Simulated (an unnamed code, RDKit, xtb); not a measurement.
# C4H5FO4: ranking a sample of isomers, part 2 of 2

Which of a sample of isomers of C4H5FO4 is the most stable in the gas at 298.15 K, and what are its properties? The sample is small against all isomers, and the most stable one of this formula need not be in it.

xtb, the unnamed code and PySCF; isolated molecules. Earlier steps stand in the parts before.

### 9 Last filter: a higher level

Single points at CCSD(T)/def2-SVP + MP2/def2-TZVPP - MP2/def2-SVP on the refined geometries decide the order.

c635a, CCSD(T)/def2-SVP:

input.yaml

```yaml
crystal:
  periodic: [false, false, false]
  atoms:
    - {symbol: C, position_ang: [0.135847, 0.194045, 1.850543]}
    - {symbol: C, position_ang: [0.179955, -1.005696, 0.949313]}
    - {symbol: C, position_ang: [1.180968, -1.837343, -1.001429]}
    - {symbol: C, position_ang: [-0.432680, -2.960202, -2.307160]}
    - {symbol: F, position_ang: [2.297365, -1.589259, -1.704918]}
    - {symbol: O, position_ang: [-0.443849, -2.024479, 1.071783]}
    - {symbol: O, position_ang: [1.051788, -0.797438, -0.086062]}
    - {symbol: O, position_ang: [0.075573, -1.781679, -1.861916]}
    - {symbol: O, position_ang: [0.026583, -4.041225, -2.092341]}
    - {symbol: H, position_ang: [1.145941, 0.419533, 2.224643]}
    - {symbol: H, position_ang: [-0.202274, 1.071201, 1.277746]}
    - {symbol: H, position_ang: [-0.547018, 0.000624, 2.685556]}
    - {symbol: H, position_ang: [1.244006, -2.820608, -0.517289]}
    - {symbol: H, position_ang: [-1.341801, -2.745615, -2.904087]}
basis:
  gaussian:
    orbitals: def2-SVP
correlation:
  method: ccsd_t
  frozen_orbitals: {O: 1, F: 1, C: 1, H: 0}
```

The run is started by

```sh
dft run input.yaml --threads 4 --pin off --max-ram 7830MiB --events-out events.jsonl --progress --plain --runs-dir runs
```

Output (excerpt; [...] marks lines left out):

```text
Warning: RAYON_NUM_THREADS=4 ignored (pool sized by the plan → 4); use --threads N
Functional definition: HF
  name "HF"
[...]
1487 factors; integrals over basis functions are off by at most 1.5e-3 eV
[...]
mean field -15044.35592068 eV, -552.8698826543 hartree, gradient 2.0e-6 eV, S^2 0.000000; 0 other end points of the search recorded, 0 dependent functions left out
9 core orbitals not correlated: weight in the atoms' cores, before any rotation towards them, 1.000 or more for the frozen orbitals, at most 0.000 for the correlated occupied ones
reference -15044.35592068 eV, -552.8698826543 hartree; 26, 26 occupied and 116, 116 virtual orbitals, 1487 factors
second order -38.86180613 eV of doubles, -0.00000000 eV of singles
cycle   1  -38.66667631 eV  change    2.0e-1 eV  update   1.6e-1
[...]
cycle   9  -39.95684243 eV  change   -1.9e-5 eV  update   3.9e-5
perturbative correction -1.20920950 eV, -0.0444376295 hartree
Total energy: -15085.52197261 eV, -554.3827071594 hartree
```

Run time: 67 s. Hardware: 4 threads of Arm Neoverse V1, shared host; peak memory 1.6 GiB.

### 10 c635a at MP2/def2-TZVPP

input.yaml: that of step 9 with these lines changed.

```diff
@@ -19,5 +19,5 @@
   gaussian:
-    orbitals: def2-SVP
+    orbitals: def2-TZVPP
 correlation:
-  method: ccsd_t
+  method: mp2
   frozen_orbitals: {O: 1, F: 1, C: 1, H: 0}
```

The run is started by

```sh
dft run input.yaml --threads 4 --pin off --max-ram 7830MiB --events-out events.jsonl --progress --plain --runs-dir runs
```

Output:

```text
Warning: RAYON_NUM_THREADS=4 ignored (pool sized by the plan → 4); use --threads N
Functional definition: HF
  name "HF"
  exchange = exact_x
  correlation = 0
2213 factors; integrals over basis functions are off by at most 9.6e-4 eV
mean field evaluation 1: about -15054.2206 eV, gradient 6.3e1 eV
mean field evaluation 2: about -15054.7315 eV, gradient 6.3e1 eV
mean field evaluation 4: about -15062.2710 eV, gradient 6.6e0 eV
mean field evaluation 8: about -15062.4271 eV, gradient 7.2e-1 eV
mean field evaluation 16: about -15062.4309 eV, gradient 2.0e-6 eV
mean field -15062.43086870 eV, -553.5341247425 hartree, gradient 2.0e-6 eV, S^2 0.000000; 0 other end points of the search recorded, 0 dependent functions left out
9 core orbitals not correlated: weight in the atoms' cores, before any rotation towards them, 1.000 or more for the frozen orbitals, at most 0.000 for the correlated occupied ones
reference -15062.43086870 eV, -553.5341247425 hartree; 26, 26 occupied and 314, 314 virtual orbitals, 2213 factors
second order -49.14863668 eV of doubles, -0.00000000 eV of singles
Total energy: -15111.57950538 eV, -555.3403038264 hartree
```

Wall time 11 s (4 threads of Arm Neoverse V1, shared host); peak memory 1.3 GiB.

### 11 c974a at CCSD(T)/def2-SVP

input.yaml

```yaml
crystal:
  periodic: [false, false, false]
  atoms:
    - symbol: C
      position_ang: [0.894971, -2.350248, 2.084150]
    - symbol: C
      position_ang: [0.566667, -1.164146, 1.217811]
    - symbol: C
      position_ang: [0.051784, -0.833210, -1.052494]
    - symbol: C
      position_ang: [-0.368790, -1.283109, -3.361292]
    - symbol: F
      position_ang: [-0.365250, -0.370609, 1.828970]
    - symbol: O
      position_ang: [-0.003400, -1.648038, 0.010113]
    - symbol: O
      position_ang: [0.612451, 0.213873, -1.133910]
    - symbol: O
      position_ang: [-0.706029, -1.420124, -2.033715]
    - symbol: O
      position_ang: [0.687531, -0.938861, -3.779749]
    - symbol: H
      position_ang: [1.291231, -2.002424, 3.048409]
    - symbol: H
      position_ang: [-0.014950, -2.942013, 2.260272]
    - symbol: H
      position_ang: [1.647637, -2.983754, 1.593629]
    - symbol: H
      position_ang: [1.434256, -0.531887, 0.975659]
    - symbol: H
      position_ang: [-1.248206, -1.593816, -3.960279]
basis:
  gaussian:
    orbitals: def2-SVP
correlation:
  method: ccsd_t
  frozen_orbitals: {O: 1, F: 1, C: 1, H: 0}
```

The run is started by

```sh
dft run input.yaml --threads 4 --pin off --max-ram 7830MiB --events-out events.jsonl --progress --plain --runs-dir runs
```

Output (excerpt; [...] marks lines left out):

```text
Warning: RAYON_NUM_THREADS=4 ignored (pool sized by the plan → 4); use --threads N
Functional definition: HF
  name "HF"
[...]
1488 factors; integrals over basis functions are off by at most 1.3e-3 eV
[...]
mean field -15044.23553193 eV, -552.8654584494 hartree, gradient 2.3e-6 eV, S^2 0.000000; 0 other end points of the search recorded, 0 dependent functions left out
9 core orbitals not correlated: weight in the atoms' cores, before any rotation towards them, 1.000 or more for the frozen orbitals, at most 0.000 for the correlated occupied ones
reference -15044.23553193 eV, -552.8654584494 hartree; 26, 26 occupied and 116, 116 virtual orbitals, 1488 factors
second order -38.91300186 eV of doubles, -0.00000000 eV of singles
cycle   1  -38.68955567 eV  change    2.2e-1 eV  update   1.6e-1
[...]
cycle   9  -39.98115378 eV  change   -1.6e-5 eV  update   4.4e-5
perturbative correction -1.21099995 eV, -0.0445034273 hartree
Total energy: -15085.42768566 eV, -554.3792421780 hartree
```

Run time: 69 s. Hardware: 4 threads of Arm Neoverse V1, shared host; peak memory 1.6 GiB.

### 12 Putting it together

Energies in kcal/mol from c635a; G adds the thermal terms to the CCSD(T)/def2-SVP + MP2/def2-TZVPP - MP2/def2-SVP energy. The columns left of the relaxed level are at the tight-binding geometries.

```csv
label,SMILES,spin,GFN2-xTB,HF/STO-3G,r2SCAN-D4/def2-SVP,B3LYP-D3(BJ)/def2-SVP,HF/def2-SVP,MP2/def2-SVP,CCSD(T)/def2-SVP + MP2/def2-TZVPP - MP2/def2-SVP,G,share at equilibrium,T1
c635a,CC(=O)O[C@H](F)OC=O,singlet,0.0,0.0,0.0,0.0,0.0,0.0,0.0,0.0,99.5 %,0.015
c974a,C[C@H](F)OC(=O)OC=O,singlet,-3.6,-0.3,2.2,2.2,2.8,1.6,2.8,3.2,0.4 %,0.015
c938c,O=COC[C@H](F)C(=O)O,singlet,8.2,19.7,7.4,6.3,9.3,6.3,5.3,6.4,< 0.1 %,0.016
c676b,CO[C@]1(F)COC(=O)O1,singlet,-20.3,-30.1,2.9,4.7,6.2,7.4,4.7,7.6,< 0.1 %,0.014
c454b,O=COCC(=O)OCF,singlet,7.5,12.7,11.7,10.2,10.7,11.1,9.1,9.8,< 0.1 %,0.016
```

Lowest found: c635a, `CC(=O)O[C@H](F)OC=O`, a singlet. Bond lengths: C1–C2 1.501 Å, C3–F5 1.343 Å, C2–O6 1.201 Å, C2–O7 1.369 Å, C3–O7 1.391 Å, C3–O8 1.402 Å, C4–O8 1.358 Å, C4–O9 1.194 Å, C1–H10 1.100 Å, C1–H11 1.101 Å, C1–H12 1.096 Å, C3–H13 1.098 Å, C4–H14 1.109 Å. Some angles: C1–C2–O6 127.0°, C1–C2–O7 110.6°, O6–C2–O7 122.5°, F5–C3–O7 106.5°, F5–C3–O8 109.1°, O7–C3–O8 107.5°, C2–O7–C3 116.3°, C3–O8–C4 117.5°, O8–C4–O9 125.6°, C2–C1–H10 109.9°.

```xyz
14

C     0.1358    0.1940    1.8505
C     0.1800   -1.0057    0.9493
C     1.1810   -1.8373   -1.0014
C    -0.4327   -2.9602   -2.3072
F     2.2974   -1.5893   -1.7049
O    -0.4438   -2.0245    1.0718
O     1.0518   -0.7974   -0.0861
O     0.0756   -1.7817   -1.8619
O     0.0266   -4.0412   -2.0923
H     1.1459    0.4195    2.2246
H    -0.2023    1.0712    1.2777
H    -0.5470    0.0006    2.6856
H     1.2440   -2.8206   -0.5173
H    -1.3418   -2.7456   -2.9041
```

### 13 Summary of results

What follows sums up all 2 parts.

```
                                 quantity                                                                     value
                   lowest structure found                                              CC(=O)O[C@H](F)OC=O, singlet
                            next finalist                    C[C@H](F)OC(=O)OC=O, singlet, 3.2 kcal/mol higher in G
share at equilibrium, among the finalists                                                                    99.5 %
                                   funnel  36 starts, 29 minima at GFN2-xTB, 19 screening runs, 6 relaxed, 5 ranked
```

In words: `CC(=O)O[C@H](F)OC=O` comes out lowest. The margin of 3.2 kcal/mol over the next finalist is beyond the usual error of the last level; it says nothing of structures that weren't ranked. r2SCAN-D4/def2-SVP, B3LYP-D3(BJ)/def2-SVP, HF/def2-SVP and MP2/def2-SVP already put its bonding pattern lowest among the structures in one piece; GFN2-xTB favours the singlet CO[C@]1(F)COC(=O)O1; HF/STO-3G favours the singlet F[C@@H]1O[C@H]2CO[C@@H](O1)O2 (c736b, not a finalist). 5 minima inside the window were never screened. The search is not exhaustive (a finite list of starts, one conformer a finalist), so a lower isomer can't be ruled out. Only 12 drawn patterns were tried, so whole families of isomers are missing, and the result ranks this sample alone. The lowest isomer need not be the one that is made and kept in a bottle, which depends on barriers.
